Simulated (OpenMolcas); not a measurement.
# A workflow on InSiH3OF (SMILES [F][In][O][SiH3])

We compute the energy (ROHF/ANO-R0), then the energy (CASSCF(3,3)/ANO-R1), then the energy along one coordinate (CASPT2(3,3)/ANO-R1), then the energy along one coordinate (SC-NEVPT2(3,3)/ANO-R1), then the energy along one coordinate (MC-PDFT[tPBE](3,3)/ANO-R1) of InSiH3OF. 

The results are computed with OpenMolcas 26.06.

## (1) The molecule

The species is InSiH3OF (7 atoms), meant as a doublet with charge 0. SMILES: `[F][In][O][SiH3]`. The shape is that of a PBE0-D4/def2-TZVP optimisation. This is one conformer, not always the lowest.

Bond lengths: F1–In2 1.963 Å, In2–O3 1.987 Å, O3–Si4 1.637 Å, Si4–H5 1.488 Å, Si4–H6 1.490 Å, Si4–H7 1.490 Å. Angles: F1–In2–O3 115.7°, In2–O3–Si4 134.9°, O3–Si4–H5 108.3°, O3–Si4–H6 111.6°, O3–Si4–H7 111.5°, H5–Si4–H6 108.7°, H5–Si4–H7 108.7°, H6–Si4–H7 107.9°.

## (2) A single-point energy at ROHF/ANO-R0 (sfX2C) (run 1)

struct.xyz

```xyz
7

F     -0.133500    -2.447500     1.820600
In    -0.761200    -2.248400    -0.028200
O     -0.475400    -0.461700    -0.849100
Si     0.186800     0.948700    -0.346200
H      0.075900     1.937000    -1.452700
H     -0.518200     1.488800     0.850500
H      1.625500     0.783000     0.005100
```

step1.inp

```
&gateway
  coord
  struct.xyz
  basis
  ANO-R0
  group
  NoSym

&seward

&scf
  uhf
  spin
  2
  prorbitals
  0

&rasscf
  fileorb
  $Project.UnaOrb
  spin
  2
  nactel
  1 0 0
  inactive
  41
  ras2
  1
  outorbitals
  Canonical
  orblisting
  Nothing
```

The run is started by

```
export MOLCAS_MEM=1860
pymolcas step1.inp > step1.log
```

Standard output, shortened:

```text
--- Start Module: gateway ---
[...]
--- Stop Module: gateway /rc=_RC_ALL_IS_WELL_ ---
[...]
      Basis functions           49
[...]
--- Start Module: scf ---
[...]
       Convergence after  22 Iterations
[...]
::    Total SCF energy                              -6343.4815239216
[...]
      Total spin, S                                     0.5441908839
[...]
--- Stop Module: scf /rc=_RC_ALL_IS_WELL_ ---
[...]
--- Start Module: rasscf ---
[...]
      Number of active orbitals                  1
[...]
      Spin quantum number                      0.5
[...]
      Active orbitals                            1
[...]
      Number of CSFs                             1
[...]
      Number of root(s) required                 1
[...]
      Convergence after 18 iterations
[...]
      printout of CI-coefficients larger than  0.05 for root  1
      energy=   -6343.472181
      conf/sym  1     Coeff  Weight
             1  u   1.00000 1.00000
      Natural orbitals and occupation numbers for root  1
      sym 1:   1.000000
      ************************************************************************************************************************
      *                                                    Final results                                                     *
[...]
::    RASSCF root number  1 Total energy:  -6343.47218075
[...]
      Total electronic charge=   83.000000
      Total            charge=   -0.000000
[...]
      Dipole Moment (debye):
      Origin of the operator (angstrom)=   -0.5041   -1.5559    0.0413
                   X= -6.3411E-01               Y= -2.8899E+00               Z=  8.8639E-01           Total=  3.0886E+00
      Quadrupole Moment (debye*angstrom):
[...]
--- Stop Module: rasscf /rc=_RC_ALL_IS_WELL_ ---
[...]
```

Run time: 7.2 s. Hardware: 1 thread of Intel Xeon 6975P-C (Granite Rapids), shared host; peak memory 0.42 GiB.

## (3) The energy at CASSCF(3,3)/ANO-R1 (sfX2C, RICD fitting) (run 2)

struct.xyz is that of step 2.

step2.input

```
>>> EXPORT MOLCAS_PRINT=2
&GATEWAY
COORD = struct.xyz
BASIS = ANO-R0
GROUP = NoSym
&SEWARD
&RASSCF
FILEORB = $CurrDir/step1.RasOrb
ALTER = 1
1 43 45
SPIN = 2
NACTEL = 3 0 0
INACTIVE = 40
RAS2 = 3
ORBLISTING = Nothing
>>> COPY $Project.RunFile RUNFIL1
>>> COPY $Project.RasOrb INPORB
&GATEWAY
COORD = struct.xyz
BASIS = ANO-R1
GROUP = NoSym
RICD
&SEWARD
>>> COPY $Project.RunFile RUNFIL2
&EXPBAS
&RASSCF
FILEORB = $Project.ExpOrb
SPIN = 2
NACTEL = 3 0 0
INACTIVE = 40
RAS2 = 3
ORBLISTING = Nothing
ORBAPPEAR = Compact
```

The run is started by

```
export MOLCAS_MEM=1860
pymolcas step2.input > step2.log
```

Standard output, shortened:

```text
[...]
      Basis functions           49
[...]
      Number of active orbitals                  3
[...]
      Spin quantum number                      0.5
[...]
      Active orbitals                            3
[...]
      Number of CSFs                             8
[...]
      Number of root(s) required                 1
[...]
      Convergence after 19 iterations
[...]
      printout of CI-coefficients larger than  0.05 for root  1
      energy=   -6343.495899
      conf/sym  111     Coeff  Weight
             1  2u0  -0.97181 0.94442
             4  udu   0.17672 0.03123
             5  02u   0.06646 0.00442
             6  uud   0.10150 0.01030
             8  0u2  -0.08378 0.00702
      Natural orbitals and occupation numbers for root  1
      sym 1:   1.933155   1.002438   0.064407
      ************************************************************************************************************************
      *                                                    Final results                                                     *
[...]
::    RASSCF root number  1 Total energy:  -6343.49589890
[...]
      Basis functions          104
[...]
      Convergence after 26 iterations
[...]
::    RASSCF root number  1 Total energy:  -6344.17337083
[...]
```

Run time: 29 s. Hardware: 1 thread of Intel Xeon 6975P-C (Granite Rapids), shared host; peak memory 0.42 GiB.

## (4) The energy along one coordinate at CASPT2(3,3)/ANO-R1 (sfX2C, RICD fitting, ipea shift 0.25 Eh, pt2 variant SS) (run 3)

step3.inp

```
* FH3InOSi CASPT2
>>> COPY $CurrDir/step2.RasOrb $Project.RasOrb
>>> ForEach K in (1, 2, 3, 4, 5, 6, 7, 8, 9)
&GATEWAY
Coord=$CurrDir/point$K.xyz
Basis=ANO-R1
Group=NoSym
RICD
&SEWARD
&RASSCF
FileOrb=$Project.RasOrb
Spin=2
Nactel=3 0 0
Inactive=40
Ras2=3
OrbListing=Nothing
OrbAppear=Compact
&CASPT2
Imaginary=0.2
Frozen=25
>>> EndDo
```

The run is started by

```
export MOLCAS_MEM=1860
pymolcas step3.inp > step3.log
```

Standard output:

```text
--- Start Module: gateway ---

                                              &GATEWAY

                       available to each process: 1.9 GB of memory, 1 thread

++    Symmetry information:
      ---------------------

                    Character Table for C1

                             E
                    a        1  x, y, xy, Rz, z, xz, Ry, yz, Rx, I
--

++    Basis set information:
      ----------------------

      Basis set label: F.ANO-R...3S2P1D.

      Electronic valence basis set:
      ------------------
      Associated Effective Charge   9.000000 au
      Associated Actual Charge      9.000000 au
      Nuclear Model: Finite nucleus - Gaussian distribution
        Gaussian exponent, Xi/bohr**(-2):  5.35469E+08

      Shell  nPrim  nBasis  Cartesian Spherical Contaminant
         s      13       3        X
         p       8       2        X
         d       4       1                 X

      Basis set label: IN.ANO-R...6S5P3D1F.

      Electronic valence basis set:
      ------------------
      Associated Effective Charge  49.000000 au
      Associated Actual Charge     49.000000 au
      Nuclear Model: Finite nucleus - Gaussian distribution
        Gaussian exponent, Xi/bohr**(-2):  1.95486E+08

      Shell  nPrim  nBasis  Cartesian Spherical Contaminant
         s      23       6        X
         p      18       5        X
         d      12       3                 X
         f       6       1                 X

      Basis set label: O.ANO-R...3S2P1D.

      Electronic valence basis set:
      ------------------
      Associated Effective Charge   8.000000 au
      Associated Actual Charge      8.000000 au
      Nuclear Model: Finite nucleus - Gaussian distribution
        Gaussian exponent, Xi/bohr**(-2):  5.86314E+08

      Shell  nPrim  nBasis  Cartesian Spherical Contaminant
         s      13       3        X
         p       8       2        X
         d       4       1                 X

      Basis set label: SI.ANO-R...4S3P1D.

      Electronic valence basis set:
      ------------------
      Associated Effective Charge  14.000000 au
      Associated Actual Charge     14.000000 au
      Nuclear Model: Finite nucleus - Gaussian distribution
        Gaussian exponent, Xi/bohr**(-2):  4.34677E+08

      Shell  nPrim  nBasis  Cartesian Spherical Contaminant
         s      16       4        X
         p      11       3        X
         d       7       1                 X

      Basis set label: H.ANO-R...2S1P.

      Electronic valence basis set:
      ------------------
      Associated Effective Charge   1.000000 au
      Associated Actual Charge      1.000000 au
      Nuclear Model: Finite nucleus - Gaussian distribution
        Gaussian exponent, Xi/bohr**(-2):  2.12482E+09

      Shell  nPrim  nBasis  Cartesian Spherical Contaminant
         s       7       2        X
         p       4       1        X
--

++    Molecular structure info:
      -------------------------

                    ************************************************
                    **** Cartesian Coordinates / bohr, angstrom ****
                    ************************************************

     Center  Label                x              y              z                     x              y              z
        1      F1              -0.371089      -4.587420       3.090494             -0.196372      -2.427558       1.635419
        2      IN2             -1.438460      -4.248860      -0.053290             -0.761200      -2.248400      -0.028200
        3      O3              -0.898376      -0.872487      -1.604566             -0.475400      -0.461700      -0.849100
        4      SI4              0.353001       1.792783      -0.654223              0.186800       0.948700      -0.346200
        5      H5               0.143430       3.660400      -2.745205              0.075900       1.937000      -1.452700
        6      H6              -0.979256       2.813424       1.607212             -0.518200       1.488800       0.850500
        7      H7               3.071750       1.479656       0.009638              1.625500       0.783000       0.005100

                    ***************************************
                    *    InterNuclear Distances / bohr    *
                    ***************************************

               1 F1            2 IN2           3 O3            4 SI4           5 H5            6 H6
    1 F1       0.000000
    2 IN2      3.337257        0.000000
    3 O3       6.010187        3.754737        0.000000
    4 SI4      7.433317        6.330237        3.093987        0.000000
    5 H5      10.116652        8.503245        4.788891        2.811426        0.000000
    6 H6       7.572482        7.269388        4.889581        2.816151        4.573984        0.000000
    7 H7       7.625891        7.291217        4.888775        2.816089        4.573823        4.554320

               7 H7
    7 H7       0.000000

                    *******************************************
                    *    InterNuclear Distances / angstrom    *
                    *******************************************

[... 149 lines left out ...]
                                         RASSCF iterations: Energy and convergence statistics
[... 22 lines left out ...]
      energy=   -6344.156271
[... 11 lines left out ...]
++    Final optimization conditions:
[... 17 lines left out ...]
      Von Neumann Entropy (Root   1) =  0.55904
[... 135 lines left out ...]
 ###    WARNING: User changed nr of frozen orbitals.                         ###
[... 87 lines left out ...]
      Reference energy:       -6344.1562707392
[... 247 lines left out ...]
      Nuclear repulsion energy =  438.68625674
[... 89 lines left out ...]
      printout of CI-coefficients larger than  0.05 for root  1
[... 9 lines left out ...]
      *                                                    Final results                                                     *
[... 19 lines left out ...]
::    RASSCF root number  1 Total energy:  -6344.17336449
[... 123 lines left out ...]
      Spin density orbitals for root   1 are written to the SPDORB.1 file
[... 97 lines left out ...]
  FINAL CASPT2 RESULT:
[... 31 lines left out ...]
::    CASPT2 Root  1     Total energy:  -6345.00636735
[... 303 lines left out ...]
      Note: transformation to natural orbitals
[... 9 lines left out ...]
      Natural orbitals and occupation numbers for root  1
[... 20 lines left out ...]
      Final state energy(ies):
[... 126 lines left out ...]
      Natural orbitals for root   1 are written to the RASORB.1 file
[... 72 lines left out ...]
 Compute H0 matrices for state    1
[... 33 lines left out ...]
      Reference weight:           0.82724
[... 320 lines left out ...]
      Convergence after 26 iterations
[... 12 lines left out ...]
      conf/sym  111     Coeff  Weight
[... 17 lines left out ...]
      RASSCF energy for state  1                  -6344.13092947
[... 42 lines left out ...]
      Dipole Moment (debye):
[... 148 lines left out ...]
      Imaginary shift                            0.20
[... 51 lines left out ...]
      Total energy:           -6344.9612875215
[... 309 lines left out ...]
                                         RASSCF iterations: Energy and convergence statistics
[... 124 lines left out ...]
      Imaginary shift                            0.20
[... 49 lines left out ...]
      Total energy:           -6344.9389729515
[... 309 lines left out ...]
                                         RASSCF iterations: Energy and convergence statistics
[... 22 lines left out ...]
      energy=   -6344.121398
[... 11 lines left out ...]
++    Final optimization conditions:
[... 17 lines left out ...]
      Von Neumann Entropy (Root   1) =  0.63560
[... 135 lines left out ...]
 ###    WARNING: User changed nr of frozen orbitals.                         ###
[... 88 lines left out ...]
      Reference energy:       -6344.1213980769
[... 245 lines left out ...]
      Nuclear repulsion energy =  370.52645331
[... 89 lines left out ...]
      printout of CI-coefficients larger than  0.05 for root  1
[... 9 lines left out ...]
      *                                                    Final results                                                     *
[... 19 lines left out ...]
::    RASSCF root number  1 Total energy:  -6344.12271477
[... 124 lines left out ...]
      Spin density orbitals for root   1 are written to the SPDORB.1 file
[... 98 lines left out ...]
  FINAL CASPT2 RESULT:
[... 30 lines left out ...]
::    CASPT2 Root  1     Total energy:  -6344.93656162
[... 303 lines left out ...]
      Note: transformation to natural orbitals
[... 8 lines left out ...]
      Natural orbitals and occupation numbers for root  1
[... 20 lines left out ...]
      Final state energy(ies):
[... 126 lines left out ...]
      Natural orbitals for root   1 are written to the RASORB.1 file
[... 72 lines left out ...]
 Compute H0 matrices for state    1
[... 34 lines left out ...]
      Reference weight:           0.82913
[... 318 lines left out ...]
      Convergence after  8 iterations
[... 12 lines left out ...]
      conf/sym  111     Coeff  Weight
[... 14 lines left out ...]
      RASSCF energy for state  1                  -6344.12273947
[... 42 lines left out ...]
      Dipole Moment (debye):
[... 78 lines left out ...]
      NBO located      1.000 non-bonded electrons on atom IN2
      NBO located      1.000 non-bonded electrons on atom IN2
      NBO located      0.999 non-bonded electrons on atom O3
      NBO located      0.956 non-bonded electrons on atom O3
      NBO located      0.972 non-bonded electrons on atom SI4
      NBO located      1.000 non-bonded electrons on atom SI4
      NBO located      0.998 non-bonded electrons on atom SI4
      NBO located      0.992 non-bonded electrons on atom SI4
      NBO located      0.991 non-bonded electrons on atom SI4
      The remaining    6.552 electrons are to be considered as diffuse
--

--

      Average orbitals are written to the RASORB file
      Natural orbitals for root   1 are written to the RASORB.1 file
      Spin density orbitals for root   1 are written to the SPDORB.1 file

--- Stop Module: rasscf /rc=_RC_ALL_IS_WELL_ ---
--- Module rasscf spent 3 seconds ---

--- Start Module: caspt2 ---

                                              &CASPT2

                       available to each process: 1.9 GB of memory, 1 thread

 ###############################################################################
 ###    WARNING: User changed nr of frozen orbitals.                         ###
 ###############################################################################

++    Wave function specifications:
      -----------------------------

      Number of closed shell electrons          30
      Number of electrons in active shells       3
      Max number of holes in RAS1 space          0
      Max number of electrons in RAS3 space      0
      Number of inactive orbitals               15
      Number of active orbitals                  3
      Number of secondary orbitals              61
      Spin quantum number                      0.5
      State symmetry                             1
      Number of CSFs                             8
      Number of CASSCF root(s) available         1
      CASPT2 state passed to geometry opt.       1
      A file JOBMIX will be created
      This is a CASSCF or RASSCF reference function
--

++    Orbital specifications:
      -----------------------

      Symmetry species                           1
                                                 a
      Frozen orbitals                           25
      Inactive orbitals                         15
      Active orbitals                            3
      Secondary orbitals                        61
      Deleted orbitals                           0
      Number of basis functions                104
--

++    CASPT2 specifications:
      ----------------------

      Type of calculation                        SS-CASPT2
      Fock operator                              state-specific
      IPEA shift                                 0.25
      Real shift                                 0.00
      Imaginary shift                            0.20
      The input orbitals will be transformed to quasi-canonical
--

--------------------------------------------------------------------------------
 Estimated memory requirements:
  POLY3 :                   250248
  RHS:                      728804
  SIGMA :                   703840
  PRPCTL:                        0
 Available workspace:    232484808

++ CASPT2 computation for group   1

********************************************************************************
 Multi-State initialization phase begins for group   1
--------------------------------------------------------------------------------
********************************************************************************
 Compute H0 matrices for state    1
--------------------------------------------------------------------------------
--------------------------------------------------------------------------------
 H0 matrices have been computed.

********************************************************************************
  CASPT2 EQUATION SOLUTION
--------------------------------------------------------------------------------

  Total nr of CASPT2 parameters:
   Before reduction:      664083
   After  reduction:      652002

 Variance of |WF0>:       3.8791081913

 The contributions to the second order correlation energy in atomic units.
-----------------------------------------------------------------------------------------------------------------------------
  IT.      VJTU        VJTI        ATVX        AIVX        VJAI        BVAT        BJAT        BJAI        TOTAL       RNORM
-----------------------------------------------------------------------------------------------------------------------------
   1    -0.000000   -0.000227   -0.000001   -0.020936   -0.019400   -0.006791   -0.083227   -0.678625   -0.809206    0.006262
   2    -0.000000   -0.000240   -0.000001   -0.021077   -0.019507   -0.006925   -0.083379   -0.678852   -0.809981    0.001234
   3    -0.000000   -0.000241   -0.000001   -0.021092   -0.019514   -0.006934   -0.083394   -0.678866   -0.810043    0.000253
   4    -0.000000   -0.000242   -0.000001   -0.021090   -0.019511   -0.006932   -0.083387   -0.678856   -0.810018    0.000052
   5    -0.000000   -0.000242   -0.000001   -0.021089   -0.019511   -0.006932   -0.083386   -0.678855   -0.810016    0.000011
   6    -0.000000   -0.000242   -0.000001   -0.021090   -0.019511   -0.006932   -0.083387   -0.678856   -0.810017    0.000002
-----------------------------------------------------------------------------------------------------------------------------

  FINAL CASPT2 RESULT:

      Reference energy:       -6344.1227394744
      E2 (Non-variational):      -0.8100174213
      Shift correction:          -0.0027542322
      E2 (Variational):          -0.8127716536
      Total energy:           -6344.9355111280
      Residual norm:              0.0000003714
      Reference weight:           0.82917

      Contributions to the CASPT2 correlation energy
      Active & Virtual Only:         -0.0069325747
      One Inactive Excited:          -0.1044765039
      Two Inactive Excited:          -0.6986083427

++ Denominators, etc.
--------------------------------------------------------------------------------------------------------------
 Report on small energy denominators, large coefficients, and large energy contributions.
CASE  SYMM ACTIVE-MIX  NON-ACTIVE INDICES          DENOMINATOR     RHS VALUE       COEFFICIENT     CONTRIBUTION
VJTU     1  Mu1.0001  In1.036                       0.27853357     -0.00000017      0.00000596     -0.00000000
VJTU     1  Mu1.0001  In1.037                       0.25162387     -0.00000001      0.00000003     -0.00000000
VJTU     1  Mu1.0001  In1.038                       0.24982771      0.00000028     -0.00000137     -0.00000000
[... 15 lines of this table left out ...]
BJAIM    1  Se1.102 In1.034 Se1.102 In1.035         7.54273124     -0.27003126      0.03577505     -0.00966038
--

   (Skipping property calculation,
    use PROP keyword to activate)
--

  Total CASPT2 energies:
::    CASPT2 Root  1     Total energy:  -6344.93551113

  A NEW JOBIPH FILE NAMED 'JOBMIX' IS PREPARED.
********************************************************************************
--- Stop Module: caspt2 /rc=_RC_ALL_IS_WELL_ ---
--- Module caspt2 spent 1 second ---

>>> END FOREACH

.##################.
.# Happy landing! #.
.##################.

    Timing: Wall=196.82 User=181.90 System=14.37
```

Run time: 3.3 min. Hardware: 1 thread of Intel Xeon 6975P-C (Granite Rapids), shared host; peak memory 0.28 GiB.

The scan, from its lowest point:

| In2–F1 (Å) | energy (kJ/mol) |
| --- | --- |
| 1.766 | 33.0 |
| 1.963 | 0.0 |
| 2.159 | 38.3 |
| 2.453 | 118.4 |
| 2.846 | 176.9 |
| 3.336 | 183.0 |
| 3.925 | 183.3 |
| 4.710 | 184.8 |
| 5.888 | 186.0 |

(Part 1 of 3 ends here.)
